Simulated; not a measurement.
# AgF (NiAs type): Wannier functions and tight-binding models, part 2 of 4

Where do the localised orbitals of AgF (NiAs type) sit, how far are they spread, and how do the settings change that? Plan: PBE, anion s p, 6×6×4; PBE, anion s p, 6×6×2; PBE, anion s p, 12×12×4; PBE, anion p, 6×6×4; PBE, metal d and anion p, 6×6×4; PBE, metal d, 6×6×4; r2SCAN, anion s p, 6×6×4; r2SCAN, metal d and anion p, 6×6×4; r2SCAN, anion p, 6×6×4; HSE06, anion s p, 6×6×4 (level, trial orbitals, Wannier mesh).

Plane waves, PAW.

**5. PBE, anion p, 6×6×4**

The input, input.yaml:

```yaml
crystal:
  lattice:
    - [3.1613430674, 0.0, 0.0]
    - [-1.5806715337, 2.7378034064, 0.0]
    - [0.0, 0.0, 6.6320387685]
  atoms:
    - { symbol: Ag, position: [0.0, 0.0, 0.0] }
    - { symbol: Ag, position: [0.0, 0.0, 0.5] }
    - { symbol: F, position: [0.3333333333, 0.6666666667, 0.25] }
    - { symbol: F, position: [0.6666666667, 0.3333333333, 0.75] }
kpoints:
  mp_grid: { grid: [9, 9, 4] }
  band_path:
    path:
      - [[0.0, 0.0, 0.0], [0.5, -7.594068722998e-18, 5.412415705209e-20], [0.3333333333333, 0.3333333333333, 1.082483141032e-19], [0.0, 0.0, 0.0], [-4.697588804685e-49, -2.501244229156e-36, 0.5], [0.5, -7.58402523272e-18, 0.5], [0.3333333333333, 0.3333333333333, 0.5], [-4.697588804685e-49, -2.501244229156e-36, 0.5]]
      - [[0.5, -7.58402523272e-18, 0.5], [0.5, -7.594068722998e-18, 5.412415705209e-20]]
      - [[0.3333333333333, 0.3333333333333, 0.5], [0.3333333333333, 0.3333333333333, 1.082483141032e-19]]
    npoints: 10
hamiltonian:
  xc: pbe
scf:
  occupations: { method: fermi_dirac, width: 0.02 }
  n_extra_bands: 6
output:
  forces: false
  stress: false
  eigenvalues: true
  wannier:
    kmesh: [6, 6, 4]
    projections: [{ species: F, l: p, shell: 2 }]
    minimise: true
    write_hr: true
    conv_tol: 1.0e-08
    max_iter: 3000
```

Started as:

```
$ dft run input.yaml --threads 4 --pin off --max-ram 3686MiB --backend cpu --events-out ev --progress --plain --runs-dir out
```

Log:

```text
Warning: RAYON_NUM_THREADS=4 ignored (pool sized by the plan → 4); use --threads N
scf.n_extra_bands = 6 over 26 filled bands (N_el = 52.0): the run solves 32 bands
Engine: dft, aarch64-unknown-linux-gnu
Pseudopotentials: kind: paw
Pseudopotential: Ag, paw, valence charge 19, recommended cutoff 420 eV (normal), Ag.paw
Pseudopotential: F, paw, valence charge 7, recommended cutoff 420 eV (normal), F.paw
Functional definition: PBE
  parameter kappa = 0.804
  parameter beta = 0.06672455060314922
  exchange = pbe_x(kappa = kappa, mu = beta*pi^2/3)
  correlation = pbe_c(beta = beta)
Crystal: 4 atoms, lattice volume = 57.401 Å³
Basis set: ecut = 420 eV, 1115 PW (Γ)
Bands: 32, of which v1, the nominal top of the filled ones, is band 26 counted from 1 (25 counted from 0)
Symmetry: 24 space group operations
Space group: P63/mmc (ITA 194), of the structure as read, at distance tolerance 3.9e-5 Å
k-points: 36 of 324
Non-local potential: Ag, projectors of the file, l = 0: 3, l = 1: 2, l = 2: 2, l = 3: 1
Non-local potential: F, projectors of the file, l = 0: 2, l = 1: 2, l = 2: 1
PAW form: soft (Blöchl's): semilocal exchange-correlation on the pseudo side does not see the compensation charge
PAW one-centre angular grid: Ag, 590 points (default); XC on 64 Gauss nodes
PAW one-centre angular grid: F, 110 points (default); XC on 64 Gauss nodes
Initial density: superposition of atomic densities (neutral atoms: chi_scale 0, normalization atom), corrected by the library's trained network
Initial wavefunctions: pseudopotential atomic-orbital guess
Functional: x = pbe(κ = 0.804, μ = 0.2195149727645171), c = pbe(β = 0.06672455060314922)
SCF iter   1: F=—  HF=-16795.900918 eV  |F-HF|=—  |Δ(HF+E_count)|=         —  Δρ=1.74e-3  dr2=9.12e-4  ethr=1.77e-3  ⟨swp⟩=5.4  Hψ=4200  notcnv=0
preconditioner: auto → LDOS  [insulator: Δε(μ)=0.072 eV  Ē_g=12.995 eV  σ=0.020 eV  W_gap=0.71  n_scr=22 (ndim 8)  ℏωp=29.4 eV  f_vac=0.042  D(μ)=0.46/eV (n_scr^D=2)  ε∞_Penn≈6.1  β→1.0]
SCF iter   2: F=—  HF=-16795.903138 eV  |F-HF|=—  |Δ(HF+E_count)|=   2.22e-3  Δρ=1.93e-3  dr2=1.36e-3  ethr=1.75e-6  ⟨swp⟩=2.0  Hψ=2535  notcnv=0  defer=58
SCF iter   3: F=—  HF=-16795.902776 eV  |F-HF|=—  |Δ(HF+E_count)|=   3.63e-4  Δρ=5.09e-4  dr2=1.06e-4  ethr=1.75e-6  ⟨swp⟩=2.0  Hψ=2050  notcnv=0  defer=58
SCF iter   4: F=—  HF=-16795.902737 eV  |F-HF|=—  |Δ(HF+E_count)|=   3.88e-5  Δρ=1.07e-4  dr2=3.70e-6  ethr=2.04e-7  ⟨swp⟩=2.0  Hψ=1658  notcnv=0  defer=58
SCF iter   5: F=—  HF=-16795.902736 eV  |F-HF|=—  |Δ(HF+E_count)|=   4.42e-7  Δρ=1.09e-5  dr2=5.26e-8  ethr=7.11e-9  ⟨swp⟩=2.0  Hψ=1736  notcnv=0  defer=58
SCF iter   6: F=-16795.902736 eV  HF=-16795.902736 eV  |F-HF|=1.89e-10  |Δ(HF+E_count)|=   2.51e-8  Δρ=1.43e-6  dr2=6.51e-10  ethr=1.01e-10  ⟨swp⟩=4.4  Hψ=3653  notcnv=0
SCF 1 converged in 6 iterations: F = -16795.902736 eV  dr2 = 6.51e-10
NSCF: frozen V_eff on 93 k-points
NSCF: frozen V_eff on 25 k-points
WARN: eigensolver did not converge (k=1): 1 band(s) unlocked after 20 sweeps at ethr=1.29e-12 eV (storage-precision floor; scheduled 1.00e-12 eV) (lowest unlocked band 31, counted from 0; max residual 3.43e-5 eV among the unlocked bands, 3.43e-5 eV over every band; other slots of this pass that fall short are told together in one closing line; warning suppressed until the next SCF loop or pass starts)
the Wannier pass solved 25 of the 144 points of its mesh, and has the states at the others by symmetry: states obtained by the crystal's operations at points that were solved too leave a residual of 5.41e-13 eV (read by the count's bands and the next), within 5.56e-6 eV
SCF converged after 6 iterations
Free energy (F): -16795.902736 eV
Harris-Foulkes:  -16795.902736 eV  (|F-HF|=1.89e-10)
Internal energy: -16795.901856 eV  (E = F + TS)
E sigma→0 (E₀):  -16795.902296 eV
Entropy (-TS):   -0.000880 eV (-0.220 meV/atom)
Fermi energy:    9.765859 eV
--- Per-component energies (eV) ---
  E_band       = -649.103903
  E_kinetic    = 1468.581269
  E_local      = -6064.428890  (includes V_loc(G=0)·N_el)
  E_nonlocal   = 316.039435
  E_hartree    = 2632.388495
  E_xc         = -525.136243
  E_vxc        = -668.545633  (∫ρ·V_xc dr)
  E_paw        = -8211.839911  (= ΣΔE_a)
  E_vpaw       = -965.531940  (= ΣTr[D̂ρ^β])
  E_aug_tail   = 0.004597  (compensation charges beyond the density's cutoff)
  E_ewald      = -6411.510609
  E_smearing   = -0.000880  (= −TS)
  E_closure    = 0.000000  (closes the sum)
  Σ components = -16795.902736   (vs F -16795.902736, Δ=0.00e0)
--- Band table (eV; the first three rows and the last of 36) ---
  k-point 0: bands = ["-79.4984", "-79.4977", "-43.0436", "-43.0436", "-43.0425", "-43.0425", "-43.0040", "-42.9875", "-12.3699", "-12.2575", "4.0457", "5.9017", "5.9017", "6.0428", "6.8346", "6.8995", "6.8995", "7.6897", "7.6897", "7.9324", "7.9324", "8.0903", "8.5230", "8.5230", "9.2670", "9.2877", "9.2877", "14.0369", "15.1692", "23.2217", "25.2007", "26.3846"]
  k-point 1: bands = ["-79.4983", "-79.4978", "-43.0434", "-43.0434", "-43.0427", "-43.0427", "-43.0016", "-42.9899", "-12.3536", "-12.2741", "4.2313", "5.5030", "5.9976", "5.9976", "6.6482", "6.6482", "7.1696", "7.8539", "7.8539", "7.9470", "7.9473", "7.9473", "8.6101", "8.6101", "9.1745", "9.1745", "9.8015", "12.6592", "16.7572", "21.3730", "26.6852", "26.6852"]
  k-point 2: bands = ["-79.4981", "-79.4981", "-43.0430", "-43.0430", "-43.0430", "-43.0430", "-42.9957", "-42.9957", "-12.3141", "-12.3141", "4.7562", "4.7562", "6.2685", "6.2685", "6.2685", "6.2685", "7.5957", "7.5957", "7.9585", "7.9585", "7.9585", "7.9585", "8.8880", "8.8880", "8.8880", "8.8880", "11.0661", "11.0661", "18.9836", "18.9836", "27.5409", "27.5409"]
  k-point 35: bands = ["-79.4947", "-79.4947", "-43.0736", "-43.0736", "-43.0735", "-43.0735", "-42.9900", "-42.9900", "-12.1071", "-12.1071", "5.0157", "5.0157", "5.3261", "5.3261", "5.4338", "5.4338", "7.8747", "7.8747", "8.1690", "8.1690", "8.4156", "8.4156", "8.5920", "8.5920", "9.7393", "9.7393", "16.9052", "16.9052", "17.5321", "17.5321", "18.3729", "18.3729"]
Wannier search: line search 1 of at most 3000: gauge-dependent spread (as the search counts it) 0.2024448 Å², largest recent change 7.6e-3 Å² and fall left 1.0e-6 Å² against conv_tol 1.0e-8 Å², 0 stops escaped
```

Wall time 5 s (4 threads of Arm Neoverse N1, shared host); peak memory 0.36 GiB.

The eigensolver's warning concerns residuals under 0.0001 eV, too small to move the results.

wannier.win names the bands that the functions span: combinations of 11-17 (counted from 1; 26 are filled by count, though the bands overlap). Combinations are drawn from entangled bands, so such a model needn't follow any one band.

The head of wannier.spreads.toml:

```toml
omega_i_ang2 = 10.358587853151178
omega_d_ang2 = 0.004231075921241773
omega_od_ang2 = 0.1981964740977161
omega_total_ang2 = 10.561015403170137
least_projectability = 0.511438147175057
b_vectors_match_mmn = true
n_iter = 23
converged = true
rejected_fitted_steps = 0
```

The functions (centres in Å, on-site energies from the highest level of the last filled band):

| n | x | y | z | spread (Å²) | on-site (eV) | nearest atoms | distance (Å) |
| --- | --- | --- | --- | --- | --- | --- | --- |
| 1 | 0.000 | 1.825 | 1.658 | 1.801 | -4.641 | F3 | 0.00 |
| 2 | -0.055 | 1.880 | 1.658 | 1.740 | -4.095 | F3 | 0.08 |
| 3 | 0.054 | 1.771 | 1.658 | 1.739 | -4.096 | F3 | 0.08 |
| 4 | 1.581 | 0.913 | 4.974 | 1.801 | -4.641 | F4 | 0.00 |
| 5 | 1.525 | 0.858 | 4.974 | 1.740 | -4.095 | F4 | 0.08 |
| 6 | 1.635 | 0.967 | 4.974 | 1.739 | -4.096 | F4 | 0.08 |

The largest hoppings ⟨m, 0|H|n, R⟩, one of each Hermitian pair (signs follow the phases of the functions):

| m | n | R | distance (Å) | t (eV) |
| --- | --- | --- | --- | --- |
| 6 | 6 | 0 1 0 | 3.16 | 0.254 |
| 3 | 3 | 1 1 0 | 3.16 | 0.254 |
| 2 | 2 | 1 0 0 | 3.16 | 0.215 |
| 5 | 5 | 1 0 0 | 3.16 | 0.215 |
| 3 | 2 | 0 1 0 | 3.31 | -0.175 |
| 5 | 6 | 1 1 0 | 3.31 | 0.175 |
| 5 | 5 | 1 1 0 | 3.16 | 0.147 |
| 2 | 2 | 0 1 0 | 3.16 | 0.147 |
| 5 | 6 | 1 0 0 | 3.27 | -0.136 |
| 2 | 3 | 1 0 0 | 3.27 | 0.136 |
| 2 | 3 | 0 1 0 | 3.01 | -0.116 |
| 6 | 5 | 1 1 0 | 3.01 | 0.116 |
| 1 | 4 | 1 1 -1 | 4.93 | 0.102 |
| 4 | 1 | 1 -1 0 | 4.93 | 0.102 |

Interpolated bands at the corners of the path, eV from the highest level of the last filled band:

| point | e1 | e2 | e3 | e4 | e5 | e6 |
| --- | --- | --- | --- | --- | --- | --- |
| Γ | -5.69 | -3.84 | -3.84 | -3.70 | -2.84 | -2.84 |
| M | -5.34 | -5.04 | -4.35 | -4.07 | -4.02 | -3.19 |
| K | -4.73 | -4.58 | -4.58 | -4.58 | -4.58 | -3.84 |
| Γ | -5.69 | -3.84 | -3.84 | -3.70 | -2.84 | -2.84 |
| A | -4.98 | -4.98 | -3.47 | -3.47 | -3.47 | -3.47 |
| L | -4.96 | -4.96 | -4.58 | -4.58 | -3.71 | -3.71 |
| H | -4.72 | -4.72 | -4.41 | -4.41 | -4.31 | -4.31 |
| A | -4.98 | -4.98 | -3.47 | -3.47 | -3.47 | -3.47 |
| L | -4.96 | -4.96 | -4.58 | -4.58 | -3.71 | -3.71 |
| M | -5.34 | -5.04 | -4.35 | -4.07 | -4.02 | -3.19 |
| H | -4.72 | -4.72 | -4.41 | -4.41 | -4.31 | -4.31 |
| K | -4.73 | -4.58 | -4.58 | -4.58 | -4.58 | -3.84 |

Along the path each interpolated band stays within 0.01, 0.02, 0.02, 0.03, 0.03, 0.04 eV of the nearest computed level, from the lowest band up.

**6. PBE, metal d and anion p, 6×6×4**

input.yaml, as its differences from that of step 5:

```diff
@@ -29,3 +29,3 @@
     kmesh: [6, 6, 4]
-    projections: [{ species: F, l: p, shell: 2 }]
+    projections: [{ species: Ag, l: d, shell: 4 }, { species: F, l: p, shell: 2 }]
     minimise: true
```

Started as:

```
$ dft run input.yaml --threads 4 --pin off --max-ram 3686MiB --backend cpu --events-out ev --progress --plain --runs-dir out
```

Log, cut to the lines that bear on the results:

```text
Warning: RAYON_NUM_THREADS=4 ignored (pool sized by the plan → 4); use --threads N
scf.n_extra_bands = 6 over 26 filled bands (N_el = 52.0): the run solves 32 bands
[...]
Pseudopotentials: kind: paw
Pseudopotential: Ag, paw, valence charge 19, recommended cutoff 420 eV (normal), Ag.paw
Pseudopotential: F, paw, valence charge 7, recommended cutoff 420 eV (normal), F.paw
Functional definition: PBE
[...]
Crystal: 4 atoms, lattice volume = 57.401 Å³
Basis set: ecut = 420 eV, 1115 PW (Γ)
Bands: 32, of which v1, the nominal top of the filled ones, is band 26 counted from 1 (25 counted from 0)
[...]
WARN: eigensolver did not converge (k=1): 1 band(s) unlocked after 20 sweeps at ethr=1.29e-12 eV (storage-precision floor; scheduled 1.00e-12 eV) (lowest unlocked band 31, counted from 0; max residual 3.43e-5 eV among the unlocked bands, 3.43e-5 eV over every band; other slots of this [...]
the Wannier pass solved 25 of the 144 points of its mesh, and has the states at the others by symmetry: states obtained by the crystal's operations at points that were solved too leave a residual of 4.42e-13 eV (read by the count's bands and the next), within 5.56e-6 eV
SCF converged after 6 iterations
Free energy (F): -16795.902736 eV
[...]
E sigma→0 (E₀):  -16795.902296 eV
Entropy (-TS):   -0.000880 eV (-0.220 meV/atom)
Fermi energy:    9.765859 eV
[...]
--- Band table (eV; the first three rows and the last of 36) ---
[...]
Wannier search: line search 1 of at most 3000: gauge-dependent spread (as the search counts it) 0.2747354 Å², largest recent change 9.0e-2 Å² and fall left 2.2e-5 Å² against conv_tol 1.0e-8 Å², 0 stops escaped
```

It took 10 s on 4 threads of Arm Neoverse N1, shared host; peak memory 0.42 GiB.

The eigensolver's warning concerns residuals under 0.0001 eV, too small to move the results.

wannier.win names the bands that the functions span: combinations of 11-27 (counted from 1; 26 are filled by count, though the bands overlap). Combinations are drawn from entangled bands, so such a model needn't follow any one band.

The head of wannier.spreads.toml:

```toml
omega_i_ang2 = 11.52381354257136
omega_d_ang2 = 0.0003847410774529419
omega_od_ang2 = 0.2698444678899107
omega_total_ang2 = 11.794042751538724
least_projectability = 0.8474869901999356
b_vectors_match_mmn = true
n_iter = 36
converged = true
rejected_fitted_steps = 1
```

The functions (centres in Å, on-site energies from the highest level of the last filled band):

| n | x | y | z | spread (Å²) | on-site (eV) | nearest atoms | distance (Å) |
| --- | --- | --- | --- | --- | --- | --- | --- |
| 1 | 0.000 | 0.000 | 0.000 | 0.747 | -1.797 | Ag1 | 0.00 |
| 2 | 0.000 | 0.000 | 0.000 | 0.720 | -1.494 | Ag1 | 0.00 |
| 3 | 0.000 | 0.000 | 0.000 | 0.720 | -1.493 | Ag1 | 0.00 |
| 4 | 0.000 | 0.000 | 0.000 | 0.747 | -1.795 | Ag1 | 0.00 |
| 5 | 0.000 | 0.000 | 0.000 | 0.747 | -1.796 | Ag1 | 0.00 |
| 6 | 0.000 | 0.000 | 3.316 | 0.747 | -1.796 | Ag2 | 0.00 |
| 7 | 0.000 | 0.000 | 3.316 | 0.720 | -1.494 | Ag2 | 0.00 |
| 8 | 0.000 | 0.000 | 3.316 | 0.720 | -1.493 | Ag2 | 0.00 |
| 9 | 0.000 | 0.000 | 3.316 | 0.747 | -1.795 | Ag2 | 0.00 |
| 10 | 0.000 | 0.000 | 3.316 | 0.747 | -1.797 | Ag2 | 0.00 |
| 11 | 0.000 | 1.825 | 1.658 | 0.815 | -3.930 | F3 | 0.00 |
| 12 | -0.004 | 1.838 | 1.658 | 0.700 | -3.546 | F3 | 0.01 |
| 13 | 0.004 | 1.812 | 1.658 | 0.700 | -3.546 | F3 | 0.01 |
| 14 | 1.581 | 0.913 | 4.974 | 0.815 | -3.930 | F4 | 0.00 |
| 15 | 1.574 | 0.901 | 4.974 | 0.700 | -3.546 | F4 | 0.01 |
| 16 | 1.588 | 0.924 | 4.974 | 0.700 | -3.546 | F4 | 0.01 |

The largest hoppings ⟨m, 0|H|n, R⟩, one of each Hermitian pair (signs follow the phases of the functions):

| m | n | R | distance (Å) | t (eV) |
| --- | --- | --- | --- | --- |
| 16 | 3 | 1 1 1 | 2.46 | -0.502 |
| 16 | 8 | 1 1 0 | 2.46 | 0.502 |
| 3 | 13 | 0 0 0 | 2.46 | 0.500 |
| 8 | 13 | 0 0 0 | 2.46 | -0.499 |
| 12 | 7 | 0 1 0 | 2.46 | -0.439 |
| 12 | 2 | 0 1 0 | 2.46 | 0.438 |
| 3 | 11 | 0 0 0 | 2.47 | 0.436 |
| 14 | 3 | 1 1 1 | 2.47 | -0.436 |

Interpolated bands at the corners of the path, eV from the highest level of the last filled band (the lowest 8 left out):

| point | e9 | e10 | e11 | e12 | e13 | e14 | e15 | e16 |
| --- | --- | --- | --- | --- | --- | --- | --- | --- |
| Γ | -2.05 | -1.81 | -1.81 | -1.65 | -1.22 | -1.22 | -0.45 | -0.45 |
| M | -1.73 | -1.37 | -1.05 | -0.98 | -0.98 | -0.82 | -0.17 | -0.01 |
| K | -1.78 | -1.78 | -1.26 | -1.03 | -0.80 | -0.80 | -0.42 | -0.42 |
| Γ | -2.05 | -1.81 | -1.81 | -1.65 | -1.22 | -1.22 | -0.45 | -0.45 |
| A | -1.78 | -1.78 | -1.78 | -1.78 | -0.85 | -0.85 | -0.85 | -0.85 |
| L | -1.04 | -1.04 | -0.99 | -0.99 | -0.78 | -0.78 | -0.67 | -0.67 |
| H | -1.57 | -1.57 | -1.32 | -1.32 | -1.15 | -1.15 | 0.00 | 0.00 |
| A | -1.78 | -1.78 | -1.78 | -1.78 | -0.85 | -0.85 | -0.85 | -0.85 |
| L | -1.04 | -1.04 | -0.99 | -0.99 | -0.78 | -0.78 | -0.67 | -0.67 |
| M | -1.73 | -1.37 | -1.05 | -0.98 | -0.98 | -0.82 | -0.17 | -0.01 |
| H | -1.57 | -1.57 | -1.32 | -1.32 | -1.15 | -1.15 | 0.00 | 0.00 |
| K | -1.78 | -1.78 | -1.26 | -1.03 | -0.80 | -0.80 | -0.42 | -0.42 |

Along the path each interpolated band stays within 0.01, 0.01, 0.00, 0.00, 0.02, 0.01, 0.01, 0.00, 0.00, 0.00, 0.00, 0.01 and so on, 0.03 at most for the rest, eV of the nearest computed level, from the lowest band up.

(Continued in part 3 of 4.)
